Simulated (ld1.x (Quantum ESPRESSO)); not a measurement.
# An ultrasoft potential for cobalt, from input to tests, part 2 of 2

Do these settings give a usable potential? It is generated, then checked for transferability, scattering, ghosts and hardness.

ld1.x (Quantum ESPRESSO) 7.5; PBE, scalar-relativistic. The steps go on from the part before.

## Step 3: Testing the new file in other configurations

Contents of Co.test.in:

```
 &input
   title='Co', zed=27., rel=1, dft='PBE', iswitch=2,
   config='[Ar] 3d7 4s2 4p0'
 /
 &test
   file_pseudo='Co.UPF', nconf=8,
   configts(1)='3s2 3p6 3d7 4s2 4p0',
   configts(2)='3s2 3p6 3d7 4s1 4p0',
   configts(3)='3s2 3p6 3d7 4s0 4p0',
   configts(4)='3s2 3p6 3d6 4s0 4p0',
   configts(5)='3s2 3p6 3d5 4s0 4p0',
   configts(6)='3s2 3p6 3d6 4s2 4p0',
   configts(7)='3s2 3p6 3d7 4s0 4p2',
   configts(8)='3s2 3p6 3d7 4s1 4p1'
 /
```

On the command line:

```console
$ ld1.x < Co.test.in > Co.test.out
```

Co.test.out, the pseudopotential blocks, each with the warnings that came before it:

```text
     ---------------------- Testing the pseudopotential ----------------------

     Co
     scalar relativistic calculation

     atomic number is 27.00   valence charge is 17.00
     dft =PBE   lsd =0 sic =0 latt =0  beta=0.20 tr2=1.0E-14
     mesh =1193 r(mesh) =  99.89935 xmin = -7.00 dx = 0.01250

     n l     nl             e AE (Ry)        e PS (Ry)    De AE-PS (Ry)
     1 0     3S   1( 2.00)       -7.52658       -7.52654       -0.00004
     2 1     3P   1( 6.00)       -4.82419       -4.82415       -0.00004
     3 2     3D   1( 7.00)       -0.60298       -0.60295       -0.00003
     2 0     4S   1( 2.00)       -0.40202       -0.40201       -0.00001
     3 1     4P   1( 0.00)       -0.09383       -0.09383       -0.00001

     eps = 1.3E-15  iter =  6

     Etot =   -2786.294851 Ry,   -1393.147426 Ha,  -37909.472698 eV
     Etotps =  -294.196448 Ry,    -147.098224 Ha,   -4002.746584 eV

     Ekin =      85.341392 Ry,      42.670696 Ha,    1161.128784 eV
     Encl =    -660.778482 Ry,    -330.389241 Ha,   -8990.349247 eV
     Ehrt =     253.462343 Ry,     126.731172 Ha,    3448.530859 eV
     Ecxc =     -30.201577 Ry,     -15.100788 Ha,    -410.913384 eV
     (Ecc =      -0.290205 Ry,      -0.145103 Ha,      -3.948440 eV)
     Epseu=      57.979876 Ry,      28.989938 Ha,     788.856405 eV

     ---------------------- End of pseudopotential test ----------------------

     ---------------------- Testing the pseudopotential ----------------------

     Co
     scalar relativistic calculation

     atomic number is 27.00   valence charge is 17.00
     dft =PBE   lsd =0 sic =0 latt =0  beta=0.20 tr2=1.0E-14
     mesh =1193 r(mesh) =  99.89935 xmin = -7.00 dx = 0.01250

     n l     nl             e AE (Ry)        e PS (Ry)    De AE-PS (Ry)
     1 0     3S   1( 2.00)       -8.17488       -8.17420       -0.00068
     2 1     3P   1( 6.00)       -5.47350       -5.47264       -0.00086
     3 2     3D   1( 7.00)       -1.24646       -1.24614       -0.00031
     2 0     4S   1( 1.00)       -0.93803       -0.93805        0.00002
     3 1     4P   1( 0.00)       -0.54886       -0.54881       -0.00006

     eps = 1.7E-15  iter = 12

     Etot =   -2785.631149 Ry,   -1392.815574 Ha,  -37900.442564 eV
     Etotps =  -293.532673 Ry,    -146.766337 Ha,   -3993.715477 eV
     dEtot_ae =       0.663703 Ry
     dEtot_ps =       0.663774 Ry,   Delta E=      -0.000072 Ry

     Ekin =      83.316462 Ry,      41.658231 Ha,    1133.578217 eV
     Encl =    -649.871940 Ry,    -324.935970 Ha,   -8841.958192 eV
     Ehrt =     242.861069 Ry,     121.430535 Ha,    3304.293181 eV
     Ecxc =     -29.835563 Ry,     -14.917781 Ha,    -405.933513 eV
     (Ecc =      -0.290205 Ry,      -0.145103 Ha,      -3.948440 eV)
     Epseu=      59.997298 Ry,      29.998649 Ha,     816.304831 eV

     ---------------------- End of pseudopotential test ----------------------

     ---------------------- Testing the pseudopotential ----------------------

     Co
     scalar relativistic calculation

     atomic number is 27.00   valence charge is 17.00
     dft =PBE   lsd =0 sic =0 latt =0  beta=0.20 tr2=1.0E-14
     mesh =1193 r(mesh) =  99.89935 xmin = -7.00 dx = 0.01250

     n l     nl             e AE (Ry)        e PS (Ry)    De AE-PS (Ry)
     1 0     3S   1( 2.00)       -8.92863       -8.92758       -0.00105
     2 1     3P   1( 6.00)       -6.22769       -6.22598       -0.00171
     3 2     3D   1( 7.00)       -1.98916       -1.98861       -0.00055
     2 0     4S   1( 0.00)       -1.53869       -1.53876        0.00007
     3 1     4P   1( 0.00)       -1.07841       -1.07832       -0.00009

     eps = 8.1E-15  iter = 10

     Etot =   -2784.397424 Ry,   -1392.198712 Ha,  -37883.656885 eV
     Etotps =  -292.298800 Ry,    -146.149400 Ha,   -3976.927766 eV
     dEtot_ae =       1.897427 Ry
     dEtot_ps =       1.897648 Ry,   Delta E=      -0.000221 Ry

     Ekin =      79.644566 Ry,      39.822283 Ha,    1083.619526 eV
     Encl =    -637.161497 Ry,    -318.580748 Ha,   -8669.023792 eV
     Ehrt =     231.230283 Ry,     115.615141 Ha,    3146.048265 eV
     Ecxc =     -29.454040 Ry,     -14.727020 Ha,    -400.742628 eV
     (Ecc =      -0.290205 Ry,      -0.145103 Ha,      -3.948440 eV)
     Epseu=      63.441888 Ry,      31.720944 Ha,     863.170862 eV

     ---------------------- End of pseudopotential test ----------------------

     BEWARE! Errors in PS-KS equations
     Warning: n=1, l=0 expected 0 nodes, found 1
     Warning: n=2, l=0 expected 1 nodes, found 4
     Warning: n=2, l=1 expected 0 nodes, found 1
     ---------------------- Testing the pseudopotential ----------------------

     Co
     scalar relativistic calculation

     atomic number is 27.00   valence charge is 17.00
     dft =PBE   lsd =0 sic =0 latt =0  beta=0.20 tr2=1.0E-14
     mesh =1193 r(mesh) =  99.89935 xmin = -7.00 dx = 0.01250

     n l     nl             e AE (Ry)        e PS (Ry)    De AE-PS (Ry)
     1 0     3S   1( 2.00)      -10.34477      -20.06242        9.71765  !
     2 1     3P   1( 6.00)       -7.62638       -5.85638       -1.77000  !
     3 2     3D   1( 6.00)       -3.31966       -3.00516       -0.31450  !
     2 0     4S   1( 0.00)       -2.38146       -2.38146        0.00000
     3 1     4P   1( 0.00)       -1.82341       -1.82341        0.00000

     eps = 4.5E-16  iter = 39

     Etot =   -2781.761040 Ry,   -1390.880520 Ha,  -37847.787048 eV
     Etotps =   -93.584294 Ry,     -46.792147 Ha,   -1273.279190 eV
     dEtot_ae =       4.533812 Ry
     dEtot_ps =     200.612153 Ry,   Delta E=    -196.078342 Ry

     Ekin =     -93.294089 Ry,     -46.647045 Ha,   -1269.330750 eV
     Encl =       0.000000 Ry,       0.000000 Ha,       0.000000 eV
     Ehrt =       0.000000 Ry,       0.000000 Ha,       0.000000 eV
     Ecxc =      -0.290205 Ry,      -0.145103 Ha,      -3.948440 eV
     (Ecc =      -0.290205 Ry,      -0.145103 Ha,      -3.948440 eV)

     ---------------------- End of pseudopotential test ----------------------

     BEWARE! Errors in PS-KS equations
     ---------------------- Testing the pseudopotential ----------------------

     Co
     scalar relativistic calculation

     atomic number is 27.00   valence charge is 17.00
     dft =PBE   lsd =0 sic =0 latt =0  beta=0.20 tr2=1.0E-14
     mesh =1193 r(mesh) =  99.89935 xmin = -7.00 dx = 0.01250

     n l     nl             e AE (Ry)        e PS (Ry)    De AE-PS (Ry)
     1 0     3S   1( 2.00)      -11.95396      -14.15398        2.20002  !
     2 1     3P   1( 6.00)       -9.21411       -0.64360       -8.57051  !
     3 2     3D   1( 5.00)       -4.84765       -2.88277       -1.96489  !
     2 0     4S   1( 0.00)       -3.32737       -3.32737        0.00000
     3 1     4P   1( 0.00)       -2.68132       -2.68132        0.00000

     eps = 3.2E-15  iter = 38

     Etot =   -2777.692752 Ry,   -1388.846376 Ha,  -37792.435173 eV
     Etotps =   -46.873577 Ry,     -23.436788 Ha,    -637.747499 eV
     dEtot_ae =       8.602099 Ry
     dEtot_ps =     247.322871 Ry,   Delta E=    -238.720772 Ry

     Ekin =     -46.583372 Ry,     -23.291686 Ha,    -633.799059 eV
     Encl =       0.000000 Ry,       0.000000 Ha,       0.000000 eV
     Ehrt =       0.000000 Ry,       0.000000 Ha,       0.000000 eV
     Ecxc =      -0.290205 Ry,      -0.145103 Ha,      -3.948440 eV
     (Ecc =      -0.290205 Ry,      -0.145103 Ha,      -3.948440 eV)

     ---------------------- End of pseudopotential test ----------------------

     ---------------------- Testing the pseudopotential ----------------------

     Co
     scalar relativistic calculation

     atomic number is 27.00   valence charge is 17.00
     dft =PBE   lsd =0 sic =0 latt =0  beta=0.20 tr2=1.0E-14
     mesh =1193 r(mesh) =  99.89935 xmin = -7.00 dx = 0.01250

     n l     nl             e AE (Ry)        e PS (Ry)    De AE-PS (Ry)
     1 0     3S   1( 2.00)       -8.67294       -8.68221        0.00928  !
     2 1     3P   1( 6.00)       -5.95660       -5.96418        0.00759  !
     3 2     3D   1( 6.00)       -1.67487       -1.67863        0.00376
     2 0     4S   1( 2.00)       -1.06776       -1.06775       -0.00000
     3 1     4P   1( 0.00)       -0.63474       -0.63551        0.00077

     eps = 5.4E-15  iter = 19

     Etot =   -2785.179005 Ry,   -1392.589502 Ha,  -37894.290832 eV
     Etotps =  -293.079060 Ry,    -146.539530 Ha,   -3987.543755 eV
     dEtot_ae =       1.115847 Ry
     dEtot_ps =       1.117387 Ry,   Delta E=      -0.001541 Ry

     Ekin =      87.210014 Ry,      43.605007 Ha,    1186.552686 eV
     Encl =    -640.171464 Ry,    -320.085732 Ha,   -8709.976492 eV
     Ehrt =     235.674176 Ry,     117.837088 Ha,    3206.510513 eV
     Ecxc =     -29.121396 Ry,     -14.560698 Ha,    -396.216780 eV
     (Ecc =      -0.290205 Ry,      -0.145103 Ha,      -3.948440 eV)
     Epseu=      53.329611 Ry,      26.664805 Ha,     725.586318 eV

     ---------------------- End of pseudopotential test ----------------------

     ---------------------- Testing the pseudopotential ----------------------

     Co
     scalar relativistic calculation

     atomic number is 27.00   valence charge is 17.00
     dft =PBE   lsd =0 sic =0 latt =0  beta=0.20 tr2=1.0E-14
     mesh =1193 r(mesh) =  99.89935 xmin = -7.00 dx = 0.01250

     n l     nl             e AE (Ry)        e PS (Ry)    De AE-PS (Ry)
     1 0     3S   1( 2.00)       -7.78104       -7.78273        0.00169
     2 1     3P   1( 6.00)       -5.07925       -5.07924       -0.00001
     3 2     3D   1( 7.00)       -0.84920       -0.84900       -0.00020
     2 0     4S   1( 0.00)       -0.55385       -0.55448        0.00063
     3 1     4P   1( 2.00)       -0.20516       -0.20502       -0.00013

     eps = 4.0E-15  iter = 14

     Etot =   -2785.634942 Ry,   -1392.817471 Ha,  -37900.494175 eV
     Etotps =  -293.535843 Ry,    -146.767921 Ha,   -3993.758596 eV
     dEtot_ae =       0.659909 Ry
     dEtot_ps =       0.660605 Ry,   Delta E=      -0.000696 Ry

     Ekin =      81.592547 Ry,      40.796273 Ha,    1110.123153 eV
     Encl =    -656.415888 Ry,    -328.207944 Ha,   -8930.993134 eV
     Ehrt =     249.374009 Ry,     124.687004 Ha,    3392.906235 eV
     Ecxc =     -30.034397 Ry,     -15.017199 Ha,    -408.638794 eV
     (Ecc =      -0.290205 Ry,      -0.145103 Ha,      -3.948440 eV)
     Epseu=      61.947887 Ry,      30.973944 Ha,     842.843945 eV

     ---------------------- End of pseudopotential test ----------------------

     ---------------------- Testing the pseudopotential ----------------------

     Co
     scalar relativistic calculation

     atomic number is 27.00   valence charge is 17.00
     dft =PBE   lsd =0 sic =0 latt =0  beta=0.20 tr2=1.0E-14
     mesh =1193 r(mesh) =  99.89935 xmin = -7.00 dx = 0.01250

     n l     nl             e AE (Ry)        e PS (Ry)    De AE-PS (Ry)
     1 0     3S   1( 2.00)       -7.66333       -7.66386        0.00053
     2 1     3P   1( 6.00)       -4.96132       -4.96111       -0.00021
     3 2     3D   1( 7.00)       -0.73593       -0.73569       -0.00024
     2 0     4S   1( 1.00)       -0.48673       -0.48691        0.00018
     3 1     4P   1( 1.00)       -0.15575       -0.15564       -0.00011

     eps = 8.3E-15  iter = 11

     Etot =   -2785.975082 Ry,   -1392.987541 Ha,  -37905.122020 eV
     Etotps =  -293.876523 Ry,    -146.938261 Ha,   -3998.393782 eV
     dEtot_ae =       0.319769 Ry
     dEtot_ps =       0.319925 Ry,   Delta E=      -0.000156 Ry

     Ekin =      83.613785 Ry,      41.806893 Ha,    1137.623504 eV
     Encl =    -658.451991 Ry,    -329.225996 Ha,   -8958.695732 eV
     Ehrt =     251.244436 Ry,     125.622218 Ha,    3418.354701 eV
     Ecxc =     -30.102950 Ry,     -15.051475 Ha,    -409.571505 eV
     (Ecc =      -0.290205 Ry,      -0.145103 Ha,      -3.948440 eV)
     Epseu=      59.820197 Ry,      29.910099 Ha,     813.895250 eV

     ---------------------- End of pseudopotential test ----------------------
```

2 tests gave no usable energy difference (3s2 3p6 3d6 4s0 4p0; 3s2 3p6 3d5 4s0 4p0).

Energies count from the reference configuration 3s2 3p6 3d7 4s2 4p0; the error is all-electron less pseudo.

| valence configuration | charge | ΔE all-electron (eV) | error AE − PS (meV) |
| --- | --- | --- | --- |
| 3s2 3p6 3d7 4s1 4p0 | +1 | 9.030 | -1.0 |
| 3s2 3p6 3d7 4s0 4p0 | +2 | 25.816 | -3.0 |
| 3s2 3p6 3d6 4s2 4p0 | +1 | 15.182 | -21 |
| 3s2 3p6 3d7 4s0 4p2 | 0 | 8.979 | -9.5 |
| 3s2 3p6 3d7 4s1 4p1 | 0 | 4.351 | -2.1 |

## Step 4: Does it scatter like the atom?

Taken from the files of the generation run. The phase is arctan(r·u′/u) with u = r·R, unwrapped, with energies in Ry. A pole is an energy at which the radial function vanishes at the test radius. The pseudo phase is shifted by a multiple of π to meet the all-electron one at the reference energy. Levels narrower than the energy grid can be missing from the poles. Left out: s, p, where the overlap operator is not positive , so their phases aren't trusted. The last column is the largest difference on the grid between −1 and +1 Ry.

| channel | radius (bohr) | reference (Ry) | poles AE | poles PS | window around the reference with phases within 0.05 rad (Ry) | largest difference near zero (rad) |
| --- | --- | --- | --- | --- | --- | --- |
| d | 1.71 | -0.60 | 0.10 | 0.09 | the whole range | 0.000 |

Phases (rad) along the scan:

```csv
E (Ry),d AE,d PS
-10.00,1.387,1.387
-9.52,1.383,1.383
-9.04,1.378,1.378
-8.56,1.373,1.372
-8.08,1.367,1.367
-7.60,1.360,1.360
-7.12,1.353,1.353
-6.64,1.345,1.345
-6.16,1.336,1.336
-5.68,1.326,1.326
-5.20,1.315,1.314
-4.72,1.301,1.300
-4.24,1.284,1.284
-3.76,1.264,1.263
-3.28,1.237,1.236
-2.80,1.200,1.199
-2.32,1.143,1.143
-1.84,1.044,1.043
-1.36,0.803,0.802
-0.88,-0.141,-0.141
-0.40,-1.271,-1.271
0.08,-1.566,-1.566
0.56,-1.689,-1.689
1.04,-1.768,-1.768
1.52,-1.833,-1.833
2.00,-1.897,-1.897
2.48,-1.970,-1.970
2.96,-2.063,-2.063
3.44,-2.193,-2.194
3.92,-2.392,-2.394
4.40,-2.711,-2.717
4.88,-3.176,-3.191
```

## Step 5: Plane-wave convergence, by spherical Bessel functions

A separate test, outside the generator: the pseudo-atom's Hamiltonian at the reference potential is diagonalised in spherical Bessel functions j_l(qr) that vanish at 20 bohr, with q² up to the cutoff.

No cutoffs are read. The overlap operator is not positive in s, p (lowest eigenvalue -4.113), so the test is not defined there. The ghost test is not conclusive.

## Step 6: Summary of results

The summary covers parts 1 to 2.

| quantity | value |
| --- | --- |
| cutoffs | not determined |
| bound ghosts | not determined |
| largest test error (AE − PS) | -21 meV, for 3s2 3p6 3d6 4s2 4p0 (2 tests unsolved) |
| largest phase difference near zero energy, channels read | 0.000 rad |
| lowest eigenvalue of the overlap (Bessel basis) | -4.113 (p) |
| density cutoff estimated by the generator | 438 Ry |

The overlap operator is not positive definite in s, p, so a plane-wave run would break down once the basis is large enough. By total energies transferability is good where solved: the largest error is 21 meV on 15.2 eV, for 3s2 3p6 3d6 4s2 4p0. Of the tests 2 gave no usable energy difference, which is a warning in itself. No cutoffs are read. Ghosts could not be judged. Near zero energy the phases of the channels with partial waves that could be evaluated agree within 0.001 rad. These are tests on the free atom; a crystal test is still owed.

The run behind this took 2.1 s (wall time) on one thread of Arm Neoverse V2. The machine was shared with other jobs, which can slow a run.
